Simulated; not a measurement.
# CsW: one candidate of a structure search, part 2 of 2

The task: take a trial cell of CsW to zero force and stress.

DFT PBE, scalar-relativistic, plane waves, PAW.

### Step 4. Relaxing again on a mesh for the new cell

The input, input.yaml:

```yaml
crystal:
  lattice:
    - [1.5507377211, 0.8953188407, 6.5250416696]
    - [-1.5507377211, 0.8953188407, 6.5250416696]
    - [0.0, -1.7906376814, 6.5250416696]
  atoms:
    - { symbol: Cs, position: [0.0, 0.0, 0.0] }
    - { symbol: W, position: [0.5, 0.5, 0.5] }
basis:
  ecutwfc: 420
kpoints:
  mp_grid: { grid: [24, 24, 24] }
hamiltonian:
  xc: pbe
scf:
  occupations: { method: gaussian, width: 0.1 }
output:
  forces: true
  stress: true
  eigenvalues: true
relax:
  adjacent_minimum: "off"
  f_tol: 0.01
  max_steps: 80
  cell: { stress_tol: 0.05 }
```

Launch:

```console
$ dft run input.yaml --threads 1 --pin off --max-ram 2048MiB --backend cpu --events-out ev --progress --plain --runs-dir out
```

What it wrote:

```text
Warning: RAYON_NUM_THREADS=1 ignored (pool sized by the plan → 1); use --threads N
basis.fft_grid_basis auto: the FFT boxes are laid along the combinations [[1, 0, -1], [0, 1, -1], [0, 0, 1]] of the cell's own vectors, 3.101, 3.101 and 6.766 Å long. The dense box has 24×24×48 points. Along the cell's own vectors, as sized, it would have 48×48×48, 4.00 times as many. Of the 12 symmetry operations that the crystal satisfies within crystal.symmetry.tolerance (time reversal apart; of a slab, those that keep its plane) the dense box along the cell's own vectors carries 12, and the one as laid loses 8 of those. basis.fft_grid_basis: typed keeps the cell's own vectors: state it where this run's energies or levels are differenced outside the engine with another run's, or held beside a run that keeps those vectors.
Engine: dft, aarch64-unknown-linux-gnu
Pseudopotentials: kind: paw
Pseudopotential: Cs, paw, valence charge 9, recommended cutoff 420 eV (normal), Cs.paw
Pseudopotential: W, paw, valence charge 14, recommended cutoff 420 eV (normal), W.paw
Functional definition: PBE
  parameter kappa = 0.804
  parameter beta = 0.06672455060314922
  exchange = pbe_x(kappa = kappa, mu = beta*pi^2/3)
  correlation = pbe_c(beta = beta)
Crystal: 2 atoms, lattice volume = 54.356 Å³
Basis set: ecut = 420 eV, 1065 PW (Γ), FFT grids on a1−a3, a2−a3, a3, exchange–correlation on 48×48×96 points (8 copies of the dense FFT grid, shifted against one another)
Bands: 16, of which v1, the nominal top of the filled ones, is band 12 counted from 1 (11 counted from 0)
Symmetry: 12 space group operations
Space group: R-3m (ITA 166), of the structure as read, at distance tolerance 3.8e-5 Å
k-points: 1313 of 13824
Non-local potential: Cs, projectors of the file, l = 0: 3, l = 1: 2, l = 2: 2, l = 3: 2
Non-local potential: W, projectors of the file, l = 0: 3, l = 1: 2, l = 2: 2, l = 3: 1
PAW form: soft (Blöchl's): semilocal exchange-correlation on the pseudo side does not see the compensation charge
PAW one-centre angular grid: Cs, 194 points (default); XC on 64 Gauss nodes
PAW one-centre angular grid: W, 590 points (default); XC on 64 Gauss nodes
Initial density: superposition of atomic densities (neutral atoms: chi_scale 0, normalization atom), corrected by the library's trained network
Initial wavefunctions: pseudopotential atomic-orbital guess
Functional: x = pbe(κ = 0.804, μ = 0.2195149727645171), c = pbe(β = 0.06672455060314922)
SCF iter   1: F=—  HF=-16050.862595 eV  |F-HF|=—  |Δ(HF+E_count)|=         —  Δρ=1.35e-2  dr2=1.91e-1  ethr=1.77e-3  ⟨swp⟩=5.8  Hψ=122698  notcnv=0
preconditioner: auto → Kerker (q_TF=auto, 2.364 Å⁻¹)  [metal: Δε(μ)=0.001 eV  Ē_g=7.519 eV  σ=0.100 eV  W_gap=0.00  n_scr=10 (ndim 8)  ℏωp=18.2 eV  f_vac=0.000  D(μ)=3.44/eV (n_scr^D=36)]
SCF iter   2: F=—  HF=-16050.838990 eV  |F-HF|=—  |Δ(HF+E_count)|=   2.36e-2  Δρ=7.64e-3  dr2=5.56e-2  ethr=8.32e-4  ⟨swp⟩=1.0  Hψ=31512  notcnv=0
SCF iter   3: F=—  HF=-16050.830493 eV  |F-HF|=—  |Δ(HF+E_count)|=   8.50e-3  Δρ=1.57e-3  dr2=4.57e-3  ethr=2.42e-4  ⟨swp⟩=1.0  Hψ=20979  notcnv=0  defer=1
SCF iter   4: F=—  HF=-16050.829927 eV  |F-HF|=—  |Δ(HF+E_count)|=   5.66e-4  Δρ=5.66e-4  dr2=3.56e-4  ethr=1.99e-5  ⟨swp⟩=2.2  Hψ=26118  notcnv=0  defer=1
SCF iter   5: F=—  HF=-16050.829858 eV  |F-HF|=—  |Δ(HF+E_count)|=   6.88e-5  Δρ=2.04e-4  dr2=9.78e-5  ethr=1.55e-6  ⟨swp⟩=2.8  Hψ=33760  notcnv=0  defer=1
SCF iter   6: F=—  HF=-16050.829835 eV  |F-HF|=—  |Δ(HF+E_count)|=   2.35e-5  Δρ=6.88e-5  dr2=3.32e-6  ethr=4.25e-7  ⟨swp⟩=2.4  Hψ=26430  notcnv=0  defer=27
SCF iter   7: F=—  HF=-16050.829835 eV  |F-HF|=—  |Δ(HF+E_count)|=   1.48e-8  Δρ=1.23e-5  dr2=1.52e-7  ethr=1.44e-8  ⟨swp⟩=2.1  Hψ=30036  notcnv=0  defer=27
SCF iter   8: F=-16050.829835 eV  HF=-16050.829835 eV  |F-HF|=8.20e-10  |Δ(HF+E_count)|=   2.12e-8  Δρ=2.91e-6  dr2=5.24e-9  ethr=4.35e-10  ⟨swp⟩=5.0  Hψ=79643  notcnv=0
SCF 1 converged in 8 iterations: F = -16050.829835 eV  dr2 = 5.24e-9
relax step   1: F+E_penalty+E_count = -16050.82983475 eV  Δ(F+E_penalty+E_count) = +0.000e0 eV  max|allowed force component| = 6.416e-29 eV/Å  Δτ_max = 0.0000 Å  P = -0.094 GPa  Ω = 54.356 Å³  (8 SCF iters, dr2 threshold 1.00e-7 eV, accepted)
Crystal: 2 atoms, lattice volume = 54.193 Å³
Initial density: handed on by an earlier stage of this run
Initial wavefunctions: those handed on with the density
iter 1 solved again at ethr=3.29e-7 eV; its pass at ethr=3.10e-3 eV (dr2=7.57e-5 eV) is discarded
SCF iter   1: F=—  HF=-16050.829972 eV  |F-HF|=—  |Δ(HF+E_count)|=         —  Δρ=2.02e-4  dr2=6.44e-5  ethr=3.29e-7  ⟨swp⟩=2.0  Hψ=129538  notcnv=0
preconditioner: auto → Kerker (q_TF=auto, 2.365 Å⁻¹)  [metal: Δε(μ)=0.003 eV  Ē_g=7.550 eV  σ=0.100 eV  W_gap=0.02  n_scr=10 (ndim 8)  ℏωp=18.2 eV  f_vac=0.000  D(μ)=3.16/eV (n_scr^D=30)]
SCF iter   2: F=—  HF=-16050.829962 eV  |F-HF|=—  |Δ(HF+E_count)|=   9.44e-6  Δρ=9.60e-5  dr2=1.47e-5  ethr=2.80e-7  ⟨swp⟩=1.5  Hψ=21790  notcnv=0
SCF iter   3: F=—  HF=-16050.829960 eV  |F-HF|=—  |Δ(HF+E_count)|=   1.92e-6  Δρ=2.94e-5  dr2=1.97e-6  ethr=6.38e-8  ⟨swp⟩=1.5  Hψ=21756  notcnv=0
SCF iter   4: F=-16050.829960 eV  HF=-16050.829960 eV  |F-HF|=8.63e-8  |Δ(HF+E_count)|=   3.29e-7  Δρ=9.49e-6  dr2=1.26e-7  ethr=5.87e-10  ⟨swp⟩=3.7  Hψ=75054  notcnv=0
SCF 2 converged in 4 iterations: F = -16050.829960 eV  dr2 = 1.26e-7
relax step   2: F+E_penalty+E_count = -16050.82996004 eV  Δ(F+E_penalty+E_count) = -1.253e-4 eV  max|allowed force component| = 6.521e-29 eV/Å  Δτ_max = 0.0000 Å  P = +0.022 GPa  Ω = 54.193 Å³  energy of the carried Pulay correction = +1.503e-5 eV  (4 SCF iters, dr2 threshold 1.35e-7 eV, accepted)
Initial wavefunctions: pseudopotential atomic-orbital guess (no wavefunctions were taken with the density)
iter 1 solved again at ethr=1.62e-6 eV; its pass at ethr=3.10e-3 eV (dr2=3.73e-4 eV) is discarded
SCF iter   1: F=—  HF=-16050.829947 eV  |F-HF|=—  |Δ(HF+E_count)|=         —  Δρ=1.10e-5  dr2=1.31e-7  ethr=1.62e-6  ⟨swp⟩=2.2  Hψ=172250  notcnv=0
eigensolver tolerance schedule: the retry pair's looser diagonalisation over-reported the residual by 2857.55 of it (diagonalisation noise at an unbounded share of the residual, at the tolerance the schedule requests for it); recorded, not acted on — ethr = c·dr2/N_el stays at c = 1.0e-1
preconditioner: auto → Kerker (q_TF=auto, 2.365 Å⁻¹)  [metal: Δε(μ)=0.003 eV  Ē_g=7.549 eV  σ=0.100 eV  W_gap=0.02  n_scr=10 (ndim 8)  ℏωp=18.2 eV  f_vac=0.000  D(μ)=3.16/eV (n_scr^D=30)]
SCF iter   2: F=—  HF=-16050.829945 eV  |F-HF|=—  |Δ(HF+E_count)|=   1.73e-6  Δρ=6.85e-6  dr2=8.17e-8  ethr=5.68e-10  ⟨swp⟩=2.3  Hψ=31546  notcnv=0
SCF iter   3: F=—  HF=-16050.829945 eV  |F-HF|=—  |Δ(HF+E_count)|=   1.77e-8  Δρ=2.48e-6  dr2=1.19e-8  ethr=3.55e-10  ⟨swp⟩=1.5  Hψ=22945  notcnv=0
SCF iter   4: F=—  HF=-16050.829945 eV  |F-HF|=—  |Δ(HF+E_count)|=   3.94e-9  Δρ=9.26e-7  dr2=2.87e-10  ethr=5.18e-11  ⟨swp⟩=2.1  Hψ=29239  notcnv=0
SCF iter   5: F=—  HF=-16050.829945 eV  |F-HF|=—  |Δ(HF+E_count)|=  9.82e-11  Δρ=2.09e-7  dr2=2.36e-11  ethr=1.25e-12  ⟨swp⟩=2.0  Hψ=30554  notcnv=0
SCF iter   6: F=-16050.829945 eV  HF=-16050.829945 eV  |F-HF|=1.82e-12  |Δ(HF+E_count)|=  3.64e-12  Δρ=4.92e-8  dr2=1.71e-12  ethr=1.00e-12  ⟨swp⟩=5.1  Hψ=83273  notcnv=0
SCF 3 converged in 6 iterations: F = -16050.829945 eV  dr2 = 1.71e-12
relax step   3: F+E_penalty+E_count = -16050.82994496 eV  Δ(F+E_penalty+E_count) = +1.508e-5 eV  max|allowed force component| = 1.977e-28 eV/Å  Δτ_max = 0.0000 Å  P = +0.022 GPa  Ω = 54.193 Å³  stress off target by 3.17e-2 GPa  SCF on the basis re-selected at this cell (its energy is not comparable with the rows above)  (6 SCF iters)
basis re-selected at this cell: Δ(F+E_penalty+E_count) = +1.508e-5 eV, ΔP = +0.001 GPa vs the last step (what re-selecting the basis moved, of the pressure what is left beyond the Pulay correction that the steps carried, after the strain that the cell walked since its last selection, with what the two solves' SCF thresholds leave and, on support functions, any second-order correction that the steps lacked; it is no measure of the basis error at this ecutwfc). This SCF's stress stands 3.17e-2 GPa from its target on what of the cell is left free (relax.cell.stress_tol is 5.00e-2 GPa) and its largest allowed force component is 1.98e-28 eV/Å (relax.f_tol is 1.00e-2 eV/Å): within both
SCF converged after 6 iterations
Free energy (F): -16050.829945 eV
Harris-Foulkes:  -16050.829945 eV  (|F-HF|=1.82e-12)
Internal energy: -16050.814152 eV  (E = F + TS)
E sigma→0 (E₀):  -16050.822049 eV
Entropy (-TS):   -0.015793 eV (-7.896 meV/atom)
Fermi energy:    12.769230 eV
--- Per-component energies (eV) ---
  E_band       = -199.322495
  E_kinetic    = 588.953960
  E_local      = -1252.297197  (includes V_loc(G=0)·N_el)
  E_nonlocal   = 33.414146
  E_hartree    = 469.285075
  E_xc         = -439.055628
  E_vxc        = -362.640609  (∫ρ·V_xc dr)
  E_paw        = -13629.156288  (= ΣΔE_a)
  E_vpaw       = -145.322872  (= ΣTr[D̂ρ^β])
  E_aug_tail   = -0.000060  (compensation charges beyond the density's cutoff)
  E_ewald      = -1821.958161
  E_smearing   = -0.015793  (= −TS)
  E_closure    = 0.000000  (closes the sum)
  Σ components = -16050.829945   (vs F -16050.829945, Δ=0.00e0)
--- Forces (eV/Å), atoms counted from 1 ---
  atom   1  Cs     0.00000000     0.00000000    -0.00000000
  atom   2  W     -0.00000000     0.00000000    -0.00000000
  max |Σ_I F_I| component: 4.12e-28 eV/Å
--- Stress (GPa, compression-positive) ---
        0.031686      -0.000000       0.000000
       -0.000000       0.031686       0.000000
        0.000000       0.000000       0.004030
  P = ⅓ Tr σ = 0.0225 GPa (0.225 kbar)
--- Band table (eV; the first three rows and the last of 1313) ---
  k-point 0: bands = ["-61.1251", "-25.3327", "-25.0595", "-25.0595", "-11.7991", "1.7436", "5.9886", "5.9886", "7.0678", "11.4236", "12.9423", "12.9423", "14.8938", "14.8938", "15.0319", "15.9001"]
  k-point 1: bands = ["-61.1248", "-25.3319", "-25.0658", "-25.0610", "-11.7750", "1.7664", "5.8154", "5.9492", "7.1247", "11.4525", "12.8987", "12.9857", "14.5081", "14.8832", "15.3899", "16.0534"]
  k-point 2: bands = ["-61.1237", "-25.3295", "-25.0842", "-25.0655", "-11.7030", "1.8344", "5.3392", "5.8363", "7.2903", "11.5343", "12.7769", "13.1150", "14.0612", "14.8513", "15.7286", "16.3627"]
  k-point 1312: bands = ["-61.1251", "-25.3328", "-25.0595", "-25.0595", "-11.7956", "1.5754", "5.9866", "5.9866", "7.7427", "12.1207", "12.6141", "12.9524", "12.9524", "14.9363", "14.9363", "15.8902"]
--- Relaxed structure (2 steps of the walk, 2 accepted, 1 SCFs on fresh bases) ---
  F+E_penalty+E_count = -16050.82994496 eV   max|allowed force component| = 1.977e-28 eV/Å   (the final SCF, on the basis selected at the relaxed cell)
  cell:  # Å, volume = 54.1935 Å³
    - [1.5506189160380768, 0.8952502485851094, 6.50648455997353]
    - [-1.5506189160380768, 0.8952502485851094, 6.50648455997353]
    - [-2.4430607391606953e-18, -1.7905004971702188, 6.50648455997353]
  atoms:
    - { symbol: Cs, position: [1.9953911485557845e-37, 1.9953911485557845e-37, -3.606459650799957e-37] }
    - { symbol: W, position: [0.5000000000000001, 0.5000000000000001, 0.5000000000000001] }
```

Run time: 3.2 min. Hardware: 1 thread of Arm Neoverse V1, shared host; peak memory 1.2 GiB.

Step by step:

| step | E - E(step 1) (eV/cell) | largest force component (eV/Å) | pressure (GPa) | volume (Å³) |
| --- | --- | --- | --- | --- |
| 1 | 0.0000 | 0.0000 | -0.09 | 54.36 |
| 2 | -0.0001 | 0.0000 | 0.02 | 54.19 |
| 3 | -0.0001 | 0.0000 | 0.02 | 54.19 |

Step 1 is the start. Step 3 repeats the geometry before it on a plane-wave basis chosen anew for that cell, so its energy need not be comparable with the rows above.

Lengths and angles in the start's conventional setting:

|  | before | after | change |
| --- | --- | --- | --- |
| a (Å) | 3.101 | 3.101 | 0.0 % |
| b (Å) | 3.101 | 3.101 | 0.0 % |
| c (Å) | 19.575 | 19.519 | -0.3 % |
| volume (Å³/atom) | 27.18 | 27.10 | -0.3 % |
| shortest distance (Å) | 3.101 | 3.101 | 0.0 % |
| space group (0.01 Å) | R-3m | R-3m | same |

The run keeps the 12 symmetry operations of the start, so it could not have lowered the symmetry.

### Step 5. Results

The summary covers parts 1 to 2. Changes of volume or cell count from the first structure of part 1.

```
                              quantity                                                                        value
symmetry at the end (tolerance 0.05 Å)                                                   space group R-3m (No. 166)
                     conventional cell  a = 3.101 Å, b = 3.101 Å, c = 19.519 Å, α = 90.00°, β = 90.00°, γ = 120.00°
                                volume                                                                27.10 Å³/atom
              energy over the elements                                                                +2.38 eV/atom
                       gap on the mesh                                                                 none (metal)
```

In words: The space group R-3m (No. 166) is kept, and the volume per atom shrinks by 61.0 % from the first guess. The formation energy is positive, so the separate elements lie lower. No finished test with a distortion of lower symmetry is shown, so the end may be a saddle point. Spin-orbit coupling is left out for W.
